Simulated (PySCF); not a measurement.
# FeCl4 (-2): ligand-field states, part 2 of 3

PySCF 2.14.0. Atoms count from 0. Earlier steps stand in the parts before.

### 5 Ligand-field states: state-averaged CASSCF (angle to the S4 axis at 60°) in water

Job settings and geometry (Å):

```
{"job": {"kind": "lf", "basis": {"metal": "x2c-TZVPall", "ligand": "x2c-SVPall"}, "nevpt": true, "solvent": "water", "reuse": true}, "charge": -2, "metal": "Fe", "open_shell": "d6"}
Fe     0.000000     0.000000     0.000000
Cl     1.451323     1.451323     1.185000
Cl    -1.451323    -1.451323     1.185000
Cl    -1.451323     1.451323    -1.185000
Cl     1.451323    -1.451323    -1.185000
```

With the program's defaults for keys left out, this is: state-averaged CASSCF of the metal d shell, SC-NEVPT2 on the averaged canonical orbitals, state-interaction spin-orbit coupling.

The program printed:

```text
basis functions 120, electrons 96, active (6e, 5o)
start from the orbitals of the previous structure
stage 1: DIIS on the effective Fock matrix, level shift 0.30
cycle   1  E = -3113.5689761090  dE = -3.114e+03  max|g| = 2.137e+00
cycle   2  E = -3114.5592402264  dE = -9.903e-01  max|g| = 3.464e-01
cycle   3  E = -3114.6770782517  dE = -1.178e-01  max|g| = 1.641e-01
cycle   4  E = -3114.6210016273  dE =  5.608e-02  max|g| = 2.268e-01
cycle   5  E = -3114.5971190585  dE =  2.388e-02  max|g| = 2.521e-01
cycle   6  E = -3114.6218376539  dE = -2.472e-02  max|g| = 2.238e-01
cycle   7  E = -3114.6389404004  dE = -1.710e-02  max|g| = 1.939e-01
cycle   8  E = -3114.6523282703  dE = -1.339e-02  max|g| = 1.813e-01
cycle   9  E = -3114.6669421349  dE = -1.461e-02  max|g| = 1.604e-01
cycle  10  E = -3114.6588868074  dE =  8.055e-03  max|g| = 1.720e-01
cycle  11  E = -3114.6472383618  dE =  1.165e-02  max|g| = 1.776e-01
cycle  12  E = -3114.6234574451  dE =  2.378e-02  max|g| = 1.928e-01
cycle  13  E = -3114.5480968724  dE =  7.536e-02  max|g| = 2.683e-01
cycle  14  E = -3114.1620194184  dE =  3.861e-01  max|g| = 5.183e-01
cycle  15  E = -3113.4035462565  dE =  7.585e-01  max|g| = 7.930e-01
stage 2: quasi-Newton rotations from the point of smallest gradient
cycle  17  E = -3114.7264387506  dE = -5.950e-02  max|g| = 9.600e-02
cycle  18  E = -3114.7278846174  dE = -1.446e-03  max|g| = 1.071e-01
cycle  19  E = -3114.7332148905  dE = -5.330e-03  max|g| = 5.039e-03
cycle  20  E = -3114.7332595762  dE = -4.469e-05  max|g| = 9.186e-04
cycle  21  E = -3114.7332617149  dE = -2.139e-06  max|g| = 3.685e-04
cycle  22  E = -3114.7332618283  dE = -1.135e-07  max|g| = 5.768e-05
cycle  23  E = -3114.7332618374  dE = -9.040e-09  max|g| = 1.194e-05
cycle  24  E = -3114.7332618379  dE = -5.007e-10  max|g| = 6.629e-06
converged average energy = -3114.7332618379

 mult deg   label        CASSCF/cm-1   NEVPT2/cm-1
   5   1   5A1                 0.0           0.0
   5   1   5B1               798.9         887.5
   5   2   5E               1999.5        2640.7
   5   1   5B2              3748.2        4833.8
   3   1   3A2             19988.2       17779.7
   3   2   3E              20839.5       19314.2
   3   2   3E              21911.6       20125.0
   3   1   3A1             21669.1       20675.4
   3   1   3B1             21735.4       20784.5
   3   1   3A2             23076.5       21384.7
   3   1   3B2             22922.3       21806.4
   3   1   3B1             24954.3       22428.7
   3   2   3E              24558.7       22587.2
   3   2   3E              23488.7       22694.3
   3   2   3E              25785.6       23733.8
   3   1   3A2             25379.0       24201.1
   3   1   3A1             27047.6       24889.3
   3   1   3B2             26560.6       25139.0
   3   1   3B1             27618.8       25726.6
   3   1   3A2             27460.7       25882.2
   3   2   3E              27775.0       25978.8
   3   1   3A1             28454.9       26758.3
   3   2   3E              28149.8       26766.0
   3   1   3A2             28923.4       27290.0
   1   1   1B2             30518.0       28034.7
   1   1   1B1             30577.8       28357.3
   3   2   3E              29826.1       28564.7
   3   1   3B2             29827.2       28629.7
   1   1   1A1             31474.6       29592.9
   1   2   1E              31540.1       29660.1
   1   2   1E              32095.8       29714.6
   1   1   1B2             32708.3       30666.2
   1   1   1B1             32367.4       30946.2
   1   1   1A1             32963.3       31055.1
   3   1   3B1             35119.7       31456.0
   1   1   1A2             33511.5       32145.4
   1   2   1E              34286.3       32621.1
   3   1   3A1             35998.9       32693.1
   1   2   1E              33950.5       32972.8
   1   1   1A1             35115.3       33084.5
   3   2   3E              36536.3       33268.4
   3   1   3B2             36806.0       33655.9
   1   1   1B1             36086.5       34505.6
   1   1   1B1             40815.8       34534.3
   1   1   1B2             35457.0       34769.1
   1   1   1A2             36613.0       35389.1
   1   1   1A1             37778.4       36486.9
   1   2   1E              37487.9       36783.2
   1   1   1A1             42766.8       37554.0
   1   1   1A1             41471.5       38629.9
   1   2   1E              44316.4       38889.4
   1   1   1B2             44694.6       39513.9
   1   2   1E              48880.8       43282.8
   1   1   1B2             50020.7       44762.9
   1   1   1B1             50382.5       45229.3
   1   1   1A2             50619.5       45486.1
   1   2   1E              50754.2       45684.0
   3   2   3E              57555.5       50206.6
   3   1   3A2             58146.1       50571.8
   3   1   3B2             58823.3       51947.3

spin-orbit levels / cm-1
      0.00  x1  5A1 0.98
     12.08  x2  5A1 0.98
     48.31  x1  5A1 0.99
     49.04  x1  5A1 0.99
    903.13  x1  5B1 0.99
    904.01  x1  5B1 0.99
    919.63  x2  5B1 0.98
    926.02  x1  5B1 0.98
   2523.92  x2  5E 0.99
   2610.00  x1  5E 0.98
   2669.08  x1  5E 0.97
   2739.45  x2  5E 0.97
   2806.20  x1  5E 0.99
   2855.82  x1  5E 0.97
   2921.95  x2  5E 0.99
   4927.11  x1  5B2 0.99
   4931.30  x2  5B2 0.99
   4943.55  x1  5B2 0.98
   4943.63  x1  5B2 0.98
  17802.20  x1  3A2 0.98
  17810.11  x2  3A2 0.98
  19336.10  x1  3E 0.98
  19344.33  x1  3E 0.99
  19354.39  x1  3E 0.98
  19363.26  x2  3E 0.98
  19401.20  x1  3E 0.99
  19964.59  x1  3E 0.99
  19978.82  x1  3E 0.98
  20155.04  x2  3E 0.94 3A2 0.03
  20274.93  x1  3E 0.89 3A2 0.07
```

Run time: 8.3 s. Hardware: 1 thread of Arm Neoverse V1, shared host; peak memory 0.33 GiB.

From this job:

| quantity | value |
| --- | --- |
| spin-orbit constant ζ | 394 cm⁻¹ |

Powder susceptibility:

| T (K) | χT (cm³ K/mol) | μ(eff) |
| --- | --- | --- |
| 2 | 0.840 | 2.59 |
| 20 | 3.239 | 5.09 |
| 100 | 3.496 | 5.29 |
| 300 | 3.557 | 5.33 |

### 6 Ligand-field states: state-averaged CASSCF (angle to the S4 axis at 65°) in water

Job settings and geometry (Å):

```
{"job": {"kind": "lf", "basis": {"metal": "x2c-TZVPall", "ligand": "x2c-SVPall"}, "nevpt": true, "solvent": "water", "reuse": true}, "charge": -2, "metal": "Fe", "open_shell": "d6"}
Fe     0.000000     0.000000     0.000000
Cl     1.518830     1.518830     1.001605
Cl    -1.518830    -1.518830     1.001605
Cl    -1.518830     1.518830    -1.001605
Cl     1.518830    -1.518830    -1.001605
```

With the program's defaults for keys left out, this is: state-averaged CASSCF of the metal d shell, SC-NEVPT2 on the averaged canonical orbitals, state-interaction spin-orbit coupling.

The program printed:

```text
basis functions 120, electrons 96, active (6e, 5o)
start from the orbitals of the previous structure
stage 1: DIIS on the effective Fock matrix, level shift 0.30
cycle   1  E = -3114.3775924175  dE = -3.114e+03  max|g| = 9.639e-01
cycle   2  E = -3114.6785924694  dE = -3.010e-01  max|g| = 2.050e-01
cycle   3  E = -3114.7130336942  dE = -3.444e-02  max|g| = 7.335e-02
cycle   4  E = -3114.6796573339  dE =  3.338e-02  max|g| = 1.358e-01
cycle   5  E = -3114.6303834363  dE =  4.927e-02  max|g| = 1.699e-01
cycle   6  E = -3114.5102053634  dE =  1.202e-01  max|g| = 2.823e-01
cycle   7  E = -3114.4447479222  dE =  6.546e-02  max|g| = 3.274e-01
cycle   8  E = -3114.3410466047  dE =  1.037e-01  max|g| = 4.234e-01
cycle   9  E = -3114.2319988328  dE =  1.090e-01  max|g| = 5.094e-01
cycle  10  E = -3114.0450453838  dE =  1.870e-01  max|g| = 6.330e-01
cycle  11  E = -3113.7181052094  dE =  3.269e-01  max|g| = 7.653e-01
cycle  12  E = -3113.3533782707  dE =  3.647e-01  max|g| = 8.129e-01
cycle  13  E = -3112.8017187814  dE =  5.517e-01  max|g| = 1.021e+00
cycle  14  E = -3112.3140611252  dE =  4.877e-01  max|g| = 1.231e+00
cycle  15  E = -3112.3986956902  dE = -8.463e-02  max|g| = 1.155e+00
stage 2: quasi-Newton rotations from the point of smallest gradient
cycle  17  E = -3114.7262494380  dE = -1.322e-02  max|g| = 1.859e-02
cycle  18  E = -3114.7270635200  dE = -8.141e-04  max|g| = 1.815e-02
cycle  19  E = -3114.7271725087  dE = -1.090e-04  max|g| = 7.315e-03
cycle  20  E = -3114.7271982542  dE = -2.575e-05  max|g| = 7.098e-04
cycle  21  E = -3114.7271990598  dE = -8.055e-07  max|g| = 2.069e-04
cycle  22  E = -3114.7271991471  dE = -8.738e-08  max|g| = 4.168e-05
cycle  23  E = -3114.7271991496  dE = -2.463e-09  max|g| = 8.528e-06
converged average energy = -3114.7271991496

 mult deg   label        CASSCF/cm-1   NEVPT2/cm-1
   5   1   5A1                 0.0           0.0
   5   1   5B1              1600.1        1802.1
   5   2   5E               1861.9        2452.4
   5   1   5B2              5406.3        6901.7
   3   1   3A2             19497.7       16835.3
   3   2   3E              20651.2       18685.5
   3   2   3E              21833.9       20239.1
   3   1   3B1             21927.0       20905.5
   3   1   3A1             21912.8       20908.1
   3   1   3A2             23547.6       22137.8
   3   1   3B2             23356.8       22167.3
   3   1   3B1             24916.0       22385.9
   3   2   3E              24636.4       22594.6
   3   2   3E              23987.3       23371.3
   3   2   3E              26552.6       24550.5
   3   1   3A2             26128.8       24910.7
   3   1   3A1             27385.9       25269.6
   3   2   3E              27818.6       25817.5
   3   1   3B1             27866.0       25922.5
   3   1   3B2             27418.7       26227.1
   3   1   3A2             27857.4       26580.9
   1   1   1B2             30060.5       27254.1
   3   2   3E              28762.6       27647.7
   3   1   3A1             29353.8       27755.1
   1   1   1B1             30300.5       27830.5
   3   1   3A2             30102.2       28749.1
   1   2   1E              31207.0       28878.9
   3   2   3E              30373.7       29248.0
   1   1   1A1             31472.6       29377.7
   3   1   3B2             30398.2       29384.9
   1   2   1E              32261.8       30054.9
   1   1   1A1             32972.1       30902.7
   1   1   1B2             32902.1       30936.0
   1   1   1B1             32717.4       31307.9
   3   1   3B1             35300.1       31660.8
   1   1   1A2             33930.3       32839.9
   1   2   1E              33967.4       32915.0
   1   1   1A1             35478.0       33258.8
   1   1   1B1             40181.5       33773.3
   3   2   3E              37022.8       33913.9
   3   1   3A1             37079.7       34169.3
   1   2   1E              35598.8       34217.4
   3   1   3B2             37732.3       34939.1
   1   1   1A2             36633.1       35159.7
   1   1   1B1             37107.7       35790.4
   1   1   1B2             36824.9       36492.8
   1   1   1A1             38487.4       37674.7
   1   2   1E              38322.5       37920.9
   1   1   1A1             41786.8       39027.8
   1   2   1E              44563.2       39164.1
   1   1   1A1             44391.2       39640.1
   1   1   1B2             45142.3       40135.1
   1   2   1E              48230.5       42406.7
   1   1   1B2             50462.7       45316.2
   1   1   1B1             50801.1       45625.1
   1   2   1E              51812.1       46967.6
   1   1   1A2             51863.7       47006.2
   3   2   3E              57283.2       50074.9
   3   1   3A2             58566.0       51040.7
   3   2   3E              59083.0       51883.5

spin-orbit levels / cm-1
      0.00  x1  5A1 0.97
     12.75  x2  5A1 0.98
     51.29  x1  5A1 0.99
     51.66  x1  5A1 0.99
   1789.07  x1  5B1 0.88 5E 0.12
   1792.37  x2  5B1 0.89 5E 0.11
   1818.53  x1  5B1 0.97
   1820.50  x1  5B1 0.97
   2363.73  x2  5E 0.95 5B1 0.05
   2438.49  x1  5E 0.99
   2541.45  x1  5E 0.87 5B1 0.12
   2589.69  x2  5E 0.93 5B1 0.06
   2639.61  x1  5E 0.97
   2692.54  x1  5E 0.95
   2742.19  x2  5E 0.99
   6986.38  x1  5B2 1.00
   6989.95  x2  5B2 0.99
   7000.55  x1  5B2 0.99
   7000.57  x1  5B2 0.99
  16845.15  x1  3A2 0.97
  16865.00  x2  3A2 0.98
  18584.83  x1  3E 0.98
  18647.47  x1  3E 0.99
  18781.72  x2  3E 0.98
  18852.25  x1  3E 0.99
  18883.41  x1  3E 0.96
  20181.26  x1  3E 0.97
  20192.58  x1  3E 0.98
  20261.07  x2  3E 0.96
  20343.65  x1  3E 0.96
```

Wall time 8.3 s (1 thread of Arm Neoverse V1, shared host); peak memory 0.33 GiB.

From this job:

| quantity | value |
| --- | --- |
| spin-orbit constant ζ | 394 cm⁻¹ |

Powder susceptibility:

| T (K) | χT (cm³ K/mol) | μ(eff) |
| --- | --- | --- |
| 2 | 0.806 | 2.54 |
| 20 | 3.250 | 5.10 |
| 100 | 3.529 | 5.31 |
| 300 | 3.594 | 5.36 |

### 7 Ligand-field states: state-averaged CASSCF (angle to the S4 axis at 72°) in water

Job settings and geometry (Å):

```
{"job": {"kind": "lf", "basis": {"metal": "x2c-TZVPall", "ligand": "x2c-SVPall"}, "nevpt": true, "solvent": "water", "reuse": true}, "charge": -2, "metal": "Fe", "open_shell": "d6"}
Fe     0.000000     0.000000     0.000000
Cl     1.593821     1.593821     0.732370
Cl    -1.593821    -1.593821     0.732370
Cl    -1.593821     1.593821    -0.732370
Cl     1.593821    -1.593821    -0.732370
```

Level: state-averaged CASSCF of the metal d shell, SC-NEVPT2 on the averaged canonical orbitals, state-interaction spin-orbit coupling.

The program printed:

```text
basis functions 120, electrons 96, active (6e, 5o)
start from the orbitals of the previous structure
stage 1: DIIS on the effective Fock matrix, level shift 0.30
cycle   1  E = -3114.0472666107  dE = -3.114e+03  max|g| = 1.111e+00
cycle   2  E = -3114.6225175112  dE = -5.753e-01  max|g| = 2.685e-01
cycle   3  E = -3114.6845903792  dE = -6.207e-02  max|g| = 8.402e-02
cycle   4  E = -3114.6295103896  dE =  5.508e-02  max|g| = 1.801e-01
cycle   5  E = -3114.5702112682  dE =  5.930e-02  max|g| = 2.237e-01
cycle   6  E = -3114.4611767233  dE =  1.090e-01  max|g| = 3.181e-01
cycle   7  E = -3114.4556349038  dE =  5.542e-03  max|g| = 3.149e-01
cycle   8  E = -3114.4517882003  dE =  3.847e-03  max|g| = 3.319e-01
cycle   9  E = -3114.4192267776  dE =  3.256e-02  max|g| = 3.653e-01
cycle  10  E = -3114.2975827341  dE =  1.216e-01  max|g| = 4.913e-01
cycle  11  E = -3114.0969226870  dE =  2.007e-01  max|g| = 5.733e-01
cycle  12  E = -3113.7782921101  dE =  3.186e-01  max|g| = 7.448e-01
cycle  13  E = -3112.5754680654  dE =  1.203e+00  max|g| = 1.150e+00
cycle  14  E = -3112.8676261571  dE = -2.922e-01  max|g| = 1.030e+00
cycle  15  E = -3112.9338589228  dE = -6.623e-02  max|g| = 9.852e-01
stage 2: quasi-Newton rotations from the point of smallest gradient
cycle  17  E = -3114.7127457486  dE = -2.816e-02  max|g| = 2.740e-02
cycle  18  E = -3114.7143765034  dE = -1.631e-03  max|g| = 4.148e-02
cycle  19  E = -3114.7149868505  dE = -6.103e-04  max|g| = 5.772e-03
cycle  20  E = -3114.7150179551  dE = -3.110e-05  max|g| = 1.024e-03
cycle  21  E = -3114.7150203235  dE = -2.368e-06  max|g| = 3.899e-04
cycle  22  E = -3114.7150205711  dE = -2.476e-07  max|g| = 7.741e-05
cycle  23  E = -3114.7150205818  dE = -1.073e-08  max|g| = 2.071e-05
cycle  24  E = -3114.7150205829  dE = -1.133e-09  max|g| = 4.907e-06
converged average energy = -3114.7150205829

 mult deg   label        CASSCF/cm-1   NEVPT2/cm-1
   5   1   5A1                 0.0           0.0
   5   2   5E               1687.7        2241.2
   5   1   5B1              2651.5        3026.1
   5   1   5B2              7751.8        9870.1
   3   1   3A2             18608.0       15341.5
   3   2   3E              19505.0       16757.7
   3   1   3B1             21592.0       19929.7
   3   2   3E              22046.1       20701.2
   3   1   3A1             22155.6       21124.9
   3   1   3B1             24725.8       22438.1
   3   1   3B2             23837.4       22615.9
   3   2   3E              24861.5       22748.8
   3   1   3A2             24041.6       23098.2
   3   2   3E              24202.2       23496.6
   3   1   3A2             26597.1       24721.8
   3   2   3E              27099.7       25129.6
   3   1   3A1             27760.7       25678.6
   1   1   1B2             29296.9       26012.6
   3   2   3E              28420.3       26409.7
   3   1   3B2             27840.9       26445.4
   3   1   3B1             28506.4       26599.7
   1   1   1B1             29803.6       26895.4
   1   2   1E              30071.8       27145.6
   1   1   1A1             30395.8       27702.7
   3   2   3E              29586.9       28557.0
   3   1   3A2             29160.7       28784.3
   3   1   3A1             30570.9       29061.5
   1   2   1E              32768.0       30569.3
   1   1   1A1             33134.3       30792.5
   3   2   3E              31502.5       30868.4
   3   1   3A2             31822.5       30915.1
   1   1   1B2             33174.8       31317.1
   3   1   3B2             31828.0       31457.9
   1   1   1B1             33033.8       31531.8
   3   1   3B1             35704.9       32210.2
   1   2   1E              33883.6       32802.9
   1   1   1A2             34129.5       33276.5
   1   1   1A1             35953.6       33364.5
   1   1   1B1             39379.3       34163.4
   3   2   3E              37796.3       35016.2
   1   1   1A2             36989.1       35340.2
   1   1   1B1             38314.5       36009.8
   1   2   1E              37309.3       36104.5
   3   1   3A1             38801.8       36595.8
   3   1   3B2             39311.3       37151.1
   1   1   1B2             38667.4       38736.0
   1   2   1E              44874.3       39540.8
   1   2   1E              39634.3       39732.2
   1   1   1A1             42361.7       39747.4
   1   1   1A1             39841.3       39949.0
   1   1   1B2             45451.5       40590.2
   1   2   1E              47406.8       41395.9
   1   1   1A1             46678.5       42575.6
   1   1   1B1             51332.7       46089.2
   1   1   1B2             51425.8       46627.2
   1   2   1E              53173.4       48607.7
   1   1   1A2             53569.8       49092.8
   3   2   3E              57161.6       50300.2
   3   2   3E              58879.2       51727.6
   3   1   3A2             59196.4       51834.4

spin-orbit levels / cm-1
      0.00  x1  5A1 0.97
     13.61  x2  5A1 0.97
     54.99  x1  5A1 0.99
     55.22  x1  5A1 0.99
   2098.78  x2  5E 0.97
   2181.51  x1  5E 0.92 5B1 0.07
   2238.05  x1  5E 0.99
   2315.99  x2  5E 0.95 5B1 0.03
   2393.75  x1  5E 0.97 5B1 0.03
   2452.21  x1  5E 0.93 5B1 0.04
   2541.21  x2  5E 0.99
   3098.20  x1  5B1 0.96 5E 0.03
   3099.78  x1  5B1 0.96 5E 0.04
   3155.28  x2  5B1 0.94 5E 0.06
   3173.20  x1  5B1 0.93 5E 0.06
   9953.64  x1  5B2 1.00
   9955.92  x2  5B2 1.00
   9962.71  x1  5B2 0.99
   9962.75  x1  5B2 0.99
  15316.67  x1  3A2 0.94 3E 0.06
  15355.03  x2  3A2 0.96 3E 0.04
  16626.94  x1  3E 0.99
  16680.58  x1  3E 1.00
  16900.04  x2  3E 0.95 3A2 0.04
  17002.53  x1  3E 1.00
  17069.32  x1  3E 0.93 3A2 0.06
  19959.53  x1  3B1 0.91 3E 0.08
  19971.83  x2  3B1 0.96 3E 0.03
  20676.02  x1  3E 0.99
  20728.70  x1  3E 0.90 3B1 0.08
```

It took 8.2 s on 1 thread of Arm Neoverse V1, shared host; peak memory 0.33 GiB.

In short:

| quantity | value |
| --- | --- |
| spin-orbit constant ζ | 395 cm⁻¹ |

Powder susceptibility:

| T (K) | χT (cm³ K/mol) | μ(eff) |
| --- | --- | --- |
| 2 | 0.766 | 2.48 |
| 20 | 3.266 | 5.11 |
| 100 | 3.574 | 5.35 |
| 300 | 3.645 | 5.40 |

(Continued in part 3 of 3.)
